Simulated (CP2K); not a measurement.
# GFN1-xTB run of C2H6Ga (SMILES C[Ga]C)

What is the energy change on altering one bond length of C2H6Ga at GFN1-xTB? 

The calculation is run with CP2K 2026.2.

10 further runs of the same task are left out: 8 that didn't finish, 2 set aside as unsound or not needed. Runs told in other sessions of the task aren't counted.

## Step 1: The molecule

C2H6Ga: 9 atoms, total charge 0, spin state doublet. SMILES: `C[Ga]C`. The shape is that of a PBE0-D4/def2-TZVP optimisation.

Bond lengths: C1–Ga2 1.998 Å, Ga2–C3 1.998 Å, C1–H4 1.095 Å, C1–H5 1.095 Å, C1–H6 1.089 Å, C3–H7 1.089 Å, C3–H8 1.095 Å, C3–H9 1.095 Å. Some angles: C1–Ga2–C3 118.1°, Ga2–C1–H4 108.6°, Ga2–C1–H5 108.9°, Ga2–C1–H6 113.3°, Ga2–C3–H7 113.3°, Ga2–C3–H8 108.8°, Ga2–C3–H9 108.7°, H4–C1–H5 107.9°, H4–C1–H6 109.0°, H5–C1–H6 109.1°.

## Step 2: The energy at GFN1-xTB

The input, molecule.inp:

```
&global
  project molecule
  run_type ENERGY
  print_level MEDIUM
&end global

&force_eval
  method QUICKSTEP
  &dft
    charge 0
    multiplicity 2
    uks T
    # Quickstep
    &qs
      method XTB
      eps_default 1.0E-10
      &xtb
        gfn_type TBLITE
        &tblite
          method GFN1
        &end tblite
        check_atomic_charges F
      &end xtb
    &end qs
    # cluster boundary conditions
    &poisson
      periodic NONE
      poisson_solver ANALYTIC
    &end poisson
    &scf
      scf_guess ATOMIC
      eps_scf 1.0E-06
      max_scf 150
      added_mos 8
      &diagonalization
        algorithm STANDARD
      &end diagonalization
      &mixing
        method DIRECT_P_MIXING
        alpha 0.4
      &end mixing
      &smear ON
        method FERMI_DIRAC
        electronic_temperature [K] 300
        fixed_magnetic_moment 1.0
      &end smear
    &end scf
    # extra output
    &print
      &moments
        periodic F
        reference COM
        max_moment 1
      &end moments
      &mo ON
        energies T
        occupation_numbers T
        ndigits 6
        &each
          qs_scf 0
        &end each
        add_last NUMERIC
      &end mo
      &hirshfeld OFF
      &end hirshfeld
    &end print
  &end dft
  &subsys
    # vacuum box
    &cell
      abc [angstrom] 20.2 20 18
      periodic NONE
    &end cell
    &coord
      C     -1.246620     1.163020     0.175280
      Ga     0.456630     0.385560     0.873010
      C      1.273950    -1.139610    -0.126050
      H     -2.014290     0.382510     0.177460
      H     -1.092470     1.479700    -0.861100
      H     -1.602690     2.011340     0.758180
      H      2.201980    -1.496820     0.318200
      H      1.469380    -0.822030    -1.155250
      H      0.554120    -1.963680    -0.159730
    &end coord
    &topology
      &center_coordinates
      &end center_coordinates
    &end topology
  &end subsys
&end force_eval
```

Launch:

```
$ OMP_NUM_THREADS=1 cp2k.psmp -i molecule.inp > molecule.out 2>&1
```

What it wrote:

```text
CP2K| version string:                                       CP2K version 2026.2
 CP2K| Input file name                                              molecule.inp

 GLOBAL| Basis set file name                                           BASIS_SET
 GLOBAL| Potential file name                                           POTENTIAL
 GLOBAL| Coordinate file name                                      __STD_INPUT__
 GLOBAL| Method name                                                        CP2K
 GLOBAL| Project name                                                   molecule
 GLOBAL| Run type                                                         ENERGY
 GLOBAL| FFT library                                                       FFTW3
 GLOBAL| Diagonalization library                                       ScaLAPACK
 GLOBAL| Global print level                                               MEDIUM
 GLOBAL| Total number of message passing processes                             1
 GLOBAL| Number of threads for this process                                    1
 GLOBAL| CPU model name                                                  UNKNOWN

 CELL| Volume [angstrom^3]:                                          7272.000000
 CELL| Vector a [angstrom]:      20.200     0.000     0.000   |a| =    20.200000
 CELL| Vector b [angstrom]:       0.000    20.000     0.000   |b| =    20.000000
 CELL| Vector c [angstrom]:       0.000     0.000    18.000   |c| =    18.000000
 CELL| Angle (b,c), alpha [degree]:                                    90.000000
 CELL| Angle (a,c), beta  [degree]:                                    90.000000
 CELL| Angle (a,b), gamma [degree]:                                    90.000000
 CELL| Numerically orthorhombic:                                             YES
 CELL| Periodicity                                                          NONE

 GENERATE|  Preliminary Number of Bonds generated:                             0
 GENERATE|  Achieved consistency in connectivity generation.

                  #####   #####        #     #   #     #       #
                 #     # #     #      #    ##### #     #   # #####  ####
                 #     # #           #       #   ###   #       #   #    #
                 #     #  #####     #        #   #  #  #   #   #   ######
                 #   # #       #   #         #   #   # #   #   #   #
                 #    #  #     #  #          #   #  #  # # #   #    #   #
                  #### #  #####  #           #   ###   ##  #   #     ###

                                   GFN1-xTB
                                 Version 0.0

 xTB| Parameter file                                             xTB1_parameters
 xTB| Basis expansion STO-NG                                                   6
 xTB| Basis expansion STO-NG for Hydrogen                                      4
 xTB| Repulsive pair potential accuracy                               0.1000E-09
 xTB| Repulsive enhancement factor                                      0.000000
 xTB| Halogen interaction potential                                            T
 xTB| Halogen interaction potential cutoff radius                         20.000
 xTB| Nonbonded interactions                                                   F
 xTB| vdW potential type:                                              DFTD3(BJ)
 xTB| D3 Dispersion: Parameter                                         dftd3.dat
 xTB| Huckel constants ks kp kd                        1.850     2.250     2.000
 xTB| Huckel constants ksp k2sh                                  2.080     2.850
 xTB| Mataga-Nishimoto exponent                                            2.000
 xTB| Repulsion potential exponent                                         1.500
 xTB| Coordination number scaling kcn(s) kcn(p) kc     0.006    -0.003    -0.005
 xTB| Electronegativity scaling                                           -0.007
 xTB| Halogen potential scaling kxr kx2                          1.300     0.440
 xTB| SCC mixer:                                                       AUTO
 xTB| tblite accuracy:                                                 1.000E+00
 xTB| tblite SCC mixer damping:                                            0.400
 xTB| tblite SCC mixer iterations:                                           250
 xTB| tblite SCC mixer memory:                                               250
 xTB| tblite SCC mixer solver:                                         GVD
 xTB| tblite SCC mixer omega0:                                         1.000E-02
 xTB| tblite SCC mixer min weight:                                     1.000E+00
 xTB| tblite SCC mixer max weight:                                     1.000E+05
 xTB| tblite SCC mixer weight factor:                                  1.000E-02

 ATOMIC KIND INFORMATION

  1. Atomic kind: C                                     Number of atoms:       2

     Orbital Basis Set                                                 C _STO-6G

       Number of orbital shell sets:                                           2
       Number of orbital shells:                                               2
       Number of primitive Cartesian functions:                               12
       Number of Cartesian basis functions:                                    4
       Number of spherical basis functions:                                    4
       Norm type:                                                              3

     AE Potential information for                                         Carbon
       Gaussian exponent of the core charge distribution:               3.373250
       Electronic configuration (s p d ...):                       2   2   0   0

  2. Atomic kind: Ga                                    Number of atoms:       1

     Orbital Basis Set                                                 Ga_STO-6G

       Number of orbital shell sets:                                           3
       Number of orbital shells:                                               3
       Number of primitive Cartesian functions:                               16
       Number of Cartesian basis functions:                                   10
       Number of spherical basis functions:                                    9
       Norm type:                                                              3

     AE Potential information for                                        Gallium
       Gaussian exponent of the core charge distribution:               1.259763
       Electronic configuration (s p d ...):                       2   1   0   0

  3. Atomic kind: H                                     Number of atoms:       6

     Orbital Basis Set                                                 H _STO-7G

       Number of orbital shell sets:                                           2
       Number of orbital shells:                                               2
       Number of primitive Cartesian functions:                               11
       Number of Cartesian basis functions:                                    2
       Number of spherical basis functions:                                    2
       Norm type:                                                              3

     AE Potential information for                                       Hydrogen
       Gaussian exponent of the core charge distribution:              12.500000
       Electronic configuration (s p d ...):                       1   0   0   0

 MOLECULE KIND INFORMATION

 All atoms are their own molecule, skipping detailed information

 TOTAL NUMBERS AND MAXIMUM NUMBERS

  Total number of            - Atomic kinds:                                   3
                             - Atoms:                                          9
                             - Shell sets:                                    19
                             - Shells:                                        19
                             - Primitive Cartesian functions:                106
                             - Cartesian basis functions:                     30
                             - Spherical basis functions:                     29

  Maximum angular momentum of the orbital basis functions:                     2

 MODULE QUICKSTEP: ATOMIC COORDINATES IN ANGSTROM

   Atom Kind Element         X             Y             Z       Z(eff)     Mass
      1    1 C     6      8.759535     11.139190      9.316400   4.0000  12.0107
      2    2 Ga   31     10.462785     10.361730     10.014130   3.0000  69.7230
      3    1 C     6     11.280105      8.836560      9.015070   4.0000  12.0107
[... 5 lines of this table left out ...]
      9    3 H     1     10.560275      8.012490      8.981390   1.0000   1.0079

 SCF PARAMETERS         Density guess:                                    ATOMIC
                        --------------------------------------------------------
                        max_scf:                                             150
                        max_scf_history:                                       0
                        max_diis:                                              4
                        --------------------------------------------------------
                        eps_scf:                                        1.00E-06
                        eps_scf_history:                                0.00E+00
                        eps_diis:                                       1.00E-01
                        eps_eigval:                                     1.00E-05
                        --------------------------------------------------------
                        level_shift [a.u.]:                             0.000000
                        added MOs                                        20    8
                        --------------------------------------------------------
                        Mixing method:                           DIRECT_P_MIXING
                        --------------------------------------------------------
                        Smear method:                                FERMI_DIRAC
                        Electronic temperature [K]:                        300.0
                        Electronic temperature [a.u.]:                  9.50E-04
                        Accuracy threshold:                             1.00E-10
                        Fixed magnetic moment set to:                        1.0
                        --------------------------------------------------------
                        No outer SCF

 PW_GRID| Information for grid number                                          1
 PW_GRID| Cutoff [a.u.]                                                      1.0
 PW_GRID| spherical cutoff:                                                   NO
 PW_GRID|   Bounds   1             -9       8                Points:          18
 PW_GRID|   Bounds   2             -9       8                Points:          18
 PW_GRID|   Bounds   3             -7       7                Points:          15
 PW_GRID| Volume element (a.u.^3)   10.10         Volume (a.u.^3)     49073.8891
 PW_GRID| Grid span                                                    FULLSPACE

 POISSON| Solver                                                        ANALYTIC
 POISSON| Periodicity                                                       NONE

 Extrapolation method: initial_guess

 Spin 1

 Number of electrons:                                                          9
 Number of occupied orbitals:                                                  9
 Number of molecular orbitals:                                                29

 Spin 2

 Number of electrons:                                                          8
 Number of occupied orbitals:                                                  8
 Number of molecular orbitals:                                                16

 Number of orbital functions:                                                 29
 Number of independent orbital functions:                                     29

 SCF WAVEFUNCTION OPTIMIZATION

  Step     Update method      Time    Convergence         Total energy    Change
  ------------------------------------------------------------------------------
     1 TBLite/Diag 0.40E+00    0.0     0.13707037        -8.6678249134 -8.67E+00
     2 TBLite/Diag 0.40E+00    0.0     0.07505393        -8.6812960513 -1.35E-02
     3 TBLite/Diag 0.40E+00    0.0     0.00255716        -8.6813534630 -5.74E-05
     4 TBLite/Diag 0.40E+00    0.0     0.00164183        -8.6813648256 -1.14E-05
     5 TBLite/Diag 0.40E+00    0.0     0.00120956        -8.6813664567 -1.63E-06
     6 TBLite/Diag 0.40E+00    0.0     0.00049885        -8.6813667972 -3.40E-07
     7 TBLite/Diag 0.40E+00    0.0     0.00008376        -8.6813668130 -1.58E-08
     8 TBLite/Diag 0.40E+00    0.0     0.00002792        -8.6813668159 -2.90E-09
     9 TBLite/Diag 0.40E+00    0.0     0.00000744        -8.6813668162 -2.38E-10
    10 TBLite/Diag 0.40E+00    0.0     0.00000477        -8.6813668162 -6.74E-11
    11 TBLite/Diag 0.40E+00    0.0     0.00000153        -8.6813668162 -4.24E-12
    12 TBLite/Diag 0.40E+00    0.0     0.00000002        -8.6813668162 -8.88E-15

  *** SCF run converged in    12 steps ***

  Core Hamiltonian energy:                                     -8.79259258309605
  Repulsive potential energy:                                   0.11306750907983
  Electrostatic energy:                                         0.00380109324163
  Self-consistent dispersion energy:                            0.00000000000000
  Non-self consistent dispersion energy:                       -0.00208023343272
  Correction for halogen bonding:                               0.00000000000000
  Electronic entropic energy:                                  -0.00000000000000
  Fermi energy:                                                -0.25979546955647

  Total energy:                                                -8.68136681622956
  Total energy (extrapolated to T->0):                         -8.68136681622956

 MULLIKEN POPULATION ANALYSIS

 # Atom  Element  Kind  Atomic population (alpha,beta)   Net charge  Spin moment
      1   C          1           2.254409     1.981809    -0.236218     0.272601
      3   C          1           2.254412     1.981798    -0.236210     0.272614
      2   Ga         2           1.637517     1.123437     0.239046     0.514080
[... 5 lines of this table left out ...]
      9   H          3           0.473683     0.483493     0.042824    -0.009810
 # Total charge and spin         9.000000     8.000000    -0.000000

 TB_DIPOLE| Dipole type                                             non-periodic
 TB_DIPOLE| Ref. Point [Bohr]      19.50876854      19.35880976      18.42045966
 TB_DIPOLE| Moment [a.u.]           0.14179424       0.11938939       0.27350708
 TB_DIPOLE| Moment [Debye]          0.36040498       0.30345752       0.69518560
 TB_DIPOLE| Derivative [a.u.]       0.00000000       0.00000000       0.00000000

 MO| ALPHA EIGENVALUES AND OCCUPATION NUMBERS
 MO|
 MO|  Index      Eigenvalue [a.u.]        Eigenvalue [eV]             Occupation
 MO|      1              -0.605352             -16.472453               1.000000
 MO|      2              -0.602833             -16.403914               1.000000
 MO|      3              -0.521303             -14.185375               1.000000
[... 25 lines of this table left out ...]
 MO|     29               0.746955              20.325671               0.000000
 MO| Sum:                                                               9.000000
 MO| E(Fermi):           -0.202068 a.u.         -5.498545 eV
 MO| Band gap:            0.128290 a.u.          3.490960 eV

 MO| BETA EIGENVALUES AND OCCUPATION NUMBERS
 MO|
 MO|  Index      Eigenvalue [a.u.]        Eigenvalue [eV]             Occupation
 MO|      1              -0.597694             -16.264087               1.000000
 MO|      2              -0.595754             -16.211285               1.000000
 MO|      3              -0.508553             -13.838436               1.000000
[... 12 lines of this table left out ...]
 MO|     16              -0.079872              -2.173427               0.000000
 MO| Sum:                                                               8.000000
 MO| E(Fermi):           -0.317523 a.u.         -8.640243 eV
 MO| Band gap:            0.106293 a.u.          2.892390 eV

 ENERGY| Total FORCE_EVAL ( QS ) energy [hartree]             -8.681366816229556

 MEMORY| Estimated peak process memory [MiB]                                 143

 -------------------------------------------------------------------------------
 ----                             MULTIGRID INFO                            ----
 -------------------------------------------------------------------------------
 total grid count     :          1560              cutoff [a.u.]            1.00

 -------------------------------------------------------------------------------
 -                                                                             -
 -                                T I M I N G                                  -
 -                                                                             -
 -------------------------------------------------------------------------------
 SUBROUTINE                       CALLS  ASD         SELF TIME        TOTAL TIME
                                MAXIMUM       AVERAGE  MAXIMUM  AVERAGE  MAXIMUM
 CP2K                                 1  1.0    0.003    0.003    0.057    0.057
 qs_energies                          1  2.0    0.000    0.000    0.045    0.045
 scf_env_do_scf                       1  3.0    0.000    0.000    0.040    0.040
 scf_env_do_scf_inner_loop           12  4.0    0.001    0.001    0.040    0.040
 qs_scf_new_mos                      12  5.0    0.000    0.000    0.034    0.034
 calculate_dm_sparse                 26  6.0    0.000    0.000    0.019    0.019
 cp_dbcsr_plus_fm_fm_t               26  7.0    0.000    0.000    0.019    0.019
 dbcsr_multiply_generic              26  8.0    0.001    0.001    0.014    0.014
 copy_dbcsr_to_fm                    48  6.4    0.000    0.000    0.007    0.007
 make_m2s                            52  9.0    0.000    0.000    0.007    0.007
 qs_init_subsys                       1  2.0    0.002    0.002    0.007    0.007
 dbcsr_complete_redistribute         99  8.2    0.004    0.004    0.006    0.006
 qs_diis_b_step                      11  6.0    0.000    0.000    0.006    0.006
 eigensolver                         25  6.0    0.001    0.001    0.006    0.006
 copy_fm_to_dbcsr                    51  8.0    0.000    0.000    0.004    0.004
 -------------------------------------------------------------------------------

 -------------------------------------------------------------------------------
```

It took 0.44 s on 1 thread of Arm Neoverse N1, shared host; peak memory 0.14 GiB.

(Part 1 of 2 ends here.)
